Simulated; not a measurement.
# HfBe2: how the settings move a single-point run

How sensitive is a single-point run of HfBe2 to its settings? A reference run comes first, then one run with altered input.

Program: an electronic-structure code. Level of theory: reference: DFT, PBE, all-electron LAPW, non-relativistic. These are calculated values, not measurements.

## 1. Starting point

The structure is hexagonal, space group P6/mmm (No. 191). Conventional cell: a = 3.777 Å, b = 3.777 Å, c = 3.188 Å, α = 90.00°, β = 90.00°, γ = 120.00°. Hf (site symmetry 6/mmm) is surrounded by 12 Be at 2.70 Å. Be (site symmetry -6m2) is surrounded by 3 Be at 2.18 Å.

Structure file:

```cif
data_structure
_symmetry_space_group_name_H-M 'P 1'
_symmetry_Int_Tables_number 1
_cell_length_a 3.7770
_cell_length_b 3.7770
_cell_length_c 3.1879
_cell_angle_alpha 90.000
_cell_angle_beta 90.000
_cell_angle_gamma 120.000
_cell_volume 39.38
loop_
_atom_site_label
_atom_site_type_symbol
_atom_site_fract_x
_atom_site_fract_y
_atom_site_fract_z
_atom_site_occupancy
Hf1 Hf 0.00000 0.00000 0.00000 1
Be1 Be 0.33333 0.66667 0.50000 1
Be2 Be 0.66667 0.33333 0.50000 1
```

## 2. The reference run

input.yaml

```yaml
crystal:
  lattice:
    - [3.7769895118, 0.0, 0.0]
    - [-1.8884947559, 3.2709688671, 0.0]
    - [0.0, 0.0, 3.1878628855]
  atoms:
    - { symbol: Hf, position: [0.0, 0.0, 0.0] }
    - { symbol: Be, position: [0.3333333333, 0.6666666667, 0.5] }
    - { symbol: Be, position: [0.6666666667, 0.3333333333, 0.5] }
kpoints:
  mp_grid: { grid: [11, 11, 11] }
  band_path:
    path:
      - [0.0, 0.0, 0.0]
      - [0.5, 0.0, 0.0]
      - [0.3333333333, 0.3333333333, 0.0]
      - [0.0, 0.0, 0.0]
      - [0.0, 0.0, 0.5]
      - [0.5, 0.0, 0.5]
      - [0.3333333333, 0.3333333333, 0.5]
      - [0.0, 0.0, 0.5]
      - [0.5, 0.0, 0.5]
    npoints: 8
scf:
  occupations: { method: fermi_dirac, width: 0.05 }
hamiltonian:
  xc: pbe
  pseudopotentials:
    kind: all_electron
    lapw: { basis_error: 0.0005 }
    relativity: none
output:
  forces: true
  stress: true
  eigenvalues: true
  populations: true
```

Launch:

```
dft run input.yaml --threads 1 --pin off --max-ram 3072MiB --backend cpu --events-out ev --progress --plain --runs-dir out
```

From the output:

```text
[...]
Basis set: ecut = 218.58307834401393 eV, 277 PW (Γ), exchange–correlation at level 2
[...]
k-points: 96 of 1331
[...]
SCF iter   1: F=—  HF=-390614.750055 eV  |F-HF|=—  |Δ(HF+E_count)|=         —  Δρ=4.14e-2  dr2=1.31e0  ethr=2.98e-3  ⟨swp⟩=2.0  Hψ=16568  notcnv=0
preconditioner: auto → Kerker (q_TF=auto, 2.779 Å⁻¹)  [metal: Δε(μ)=0.008 eV  Ē_g=18.094 eV  σ=0.050 eV  W_gap=0.04  n_scr=20 (ndim 8)  ℏωp=31.3 eV  f_vac=0.000  D(μ)=1.56/eV (n_scr^D=8)]
SCF iter   2: F=—  HF=-390614.176272 eV  |F-HF|=—  |Δ(HF+E_count)|=   5.74e-1  Δρ=1.90e-2  dr2=2.92e-1  ethr=2.98e-3  ⟨swp⟩=2.3  Hψ=7526  notcnv=0
[...]
SCF iter   8: F=—  HF=-390614.064443 eV  |F-HF|=—  |Δ(HF+E_count)|=   4.61e-6  Δρ=4.19e-5  dr2=1.00e-6  ethr=5.74e-8  ⟨swp⟩=2.0  Hψ=7510  notcnv=0
SCF iter   9: F=-390614.064443 eV  HF=-390614.064443 eV  |F-HF|=1.69e-8  |Δ(HF+E_count)|=   4.30e-7  Δρ=1.21e-5  dr2=5.87e-8  ethr=2.28e-9  ⟨swp⟩=2.9  Hψ=7710  notcnv=0
[...]
SCF converged after 9 iterations
Free energy (F): -390614.064443 eV
[...]
E sigma→0 (E₀):  -390614.056033 eV
[...]
Fermi energy:    13.885473 eV
[...]
  P = ⅓ Tr σ = 5.3628 GPa (53.628 kbar)
[...]
```

Run time: 28 s. Hardware: 1 thread of Arm Neoverse V1, shared host; peak memory 0.45 GiB.

## 3. Variant: hubbard.sites [{species: Hf, l: d, u_eff: 3.0}], hubbard.double_counting amf

Changes to input.yaml since step 2:

```diff
@@ -31,2 +31,3 @@
     relativity: none
+  hubbard: { sites: [{ species: Hf, l: d, u_eff: 3.0 }], double_counting: amf }
 output:
```

Launch:

```
dft run input.yaml --threads 1 --pin off --max-ram 3072MiB --backend cpu --events-out ev --progress --plain --runs-dir out
```

The log of the run (excerpt; [...] marks lines left out):

```text
Hf: projections on atomic orbitals take those of the free atom 1s2 2s2 2p6 3s2 3p6 3d10 4s2 4p6 4d10 4f14 5s2 5p6 5d2 6s2, of charge +0.00 (hamiltonian.pseudopotentials.projection_atoms)
Be: projections on atomic orbitals take those of the free atom 1s2 2s2, of charge +0.00 (hamiltonian.pseudopotentials.projection_atoms)
LAPW: plane waves up to 7.574 Å⁻¹, error target 5.0e-4 eV per atom; Be in spheres of 1.090 Å, 4 of its electrons in bands, Dirac shells []; Hf in spheres of 1.594 Å, 36 of its electrons in bands, Dirac shells []
[...]
Pseudopotentials: kind: all_electron
Pseudopotential: Hf, LAPW, valence charge 36, Schrödinger's equation, point nucleus
Pseudopotential: Be, LAPW, valence charge 4, Schrödinger's equation, point nucleus
Functional definition: PBE
[...]
Crystal: 3 atoms, lattice volume = 39.384 Å³
Basis set: ecut = 218.58307834401393 eV, 277 PW (Γ), exchange–correlation at level 2
Bands: 27, of which v1, the nominal top of the filled ones, is band 22 counted from 1 (21 counted from 0)
Symmetry: 24 space group operations
Space group: P6/mmm (ITA 191), of the structure as read, at distance tolerance 3.4e-5 Å
k-points: 96 of 1331
[...]
SCF iter   1: F=—  HF=-390614.750055 eV  |F-HF|=—  |Δ(HF+E_count)|=         —  Δρ=4.14e-2  dr2=1.31e0  ethr=2.98e-3  ⟨swp⟩=2.0  Hψ=16568  notcnv=0
[...]
the basis was enlarged: its passes take 544.0 KiB over the memory plan, 1 of 1 planned eigensolver slots
[...]
SCF iter   9: F=-390614.085420 eV  HF=-390614.085420 eV  |F-HF|=8.34e-8  |Δ(HF+E_count)|=   1.26e-6  Δρ=1.16e-5  dr2=5.76e-8  ethr=7.55e-9  ⟨swp⟩=2.0  Hψ=7510  notcnv=0
[...]
NSCF: frozen V_eff on 65 k-points
SCF converged after 9 iterations
Free energy (F): -390614.085420 eV
[...]
E sigma→0 (E₀):  -390614.077473 eV
Entropy (-TS):   -0.015893 eV (-5.298 meV/atom)
Fermi energy:    13.897960 eV
[...]
DFT+U double counting: amf (around mean field; hamiltonian.hubbard.double_counting)
--- Forces (eV/Å), atoms counted from 1 ---
  atom   1  Hf     0.00000000    -0.00000000     0.00000000
  atom   2  Be     0.00000000     0.00000000     0.00000000
  atom   3  Be     0.00000000    -0.00000000     0.00000000
[...]
--- Stress (GPa, compression-positive) ---
        4.515378       0.000000       0.000000
       -0.000000       4.515378       0.000000
        0.000000       0.000000       6.922064
  P = ⅓ Tr σ = 5.3176 GPa (53.176 kbar)
--- Band table (eV; the first three rows and the last of 96) ---
[...]
Occupation matrices written to <dir>
--- Löwdin populations: 3 sites ---
  site symbol       q [e]
     0     Hf     72.7991
     1     Be      3.0003
     2     Be      3.0003
  spilling = 0.015003 (of n_electrons = 80.000000)
```

Run time: 35 s. Hardware: 1 thread of Arm Neoverse V1, shared host; peak memory 0.49 GiB.

Changing the Hubbard U moves the energy by -7.0 meV/atom. The U term adds an energy of its own, so the shift says nothing about which run is better.

## 4. All runs together

```tsv
run	ending	energy change	pressure (GPa)	gap (eV)	force (eV/Å)	cycles	time
reference	converged	0	5.4	0.00	0.00	9	28 s
1: hubbard.sites [{species: Hf, l: d, u_eff: 3.0}], hubbard.double_counting amf	converged	-7.0 meV/atom (U changed: no physical gain or loss)	5.3	0.00	0.00	9	35 s
```

Residual by cycle in the longest SCF loop of each run; runs are numbered as in the table. The quantity is the density residual dr2, in eV.

```tsv
cycle	reference	run 1
1	1.31	1.31
2	0.292	0.302
3	0.141	0.138
4	0.0391	0.0309
5	0.00185	0.00679
6	2.3e-4	3.2e-4
7	2.5e-5	5.7e-5
8	1.0e-6	3.3e-6
9	5.9e-8	5.8e-8
```

Changing the Hubbard U moves the energy by -7.0 meV/atom. The U term adds an energy of its own, so the shift says nothing about which run is better. A changed U is a change of model: its shifts are not errors of convergence.
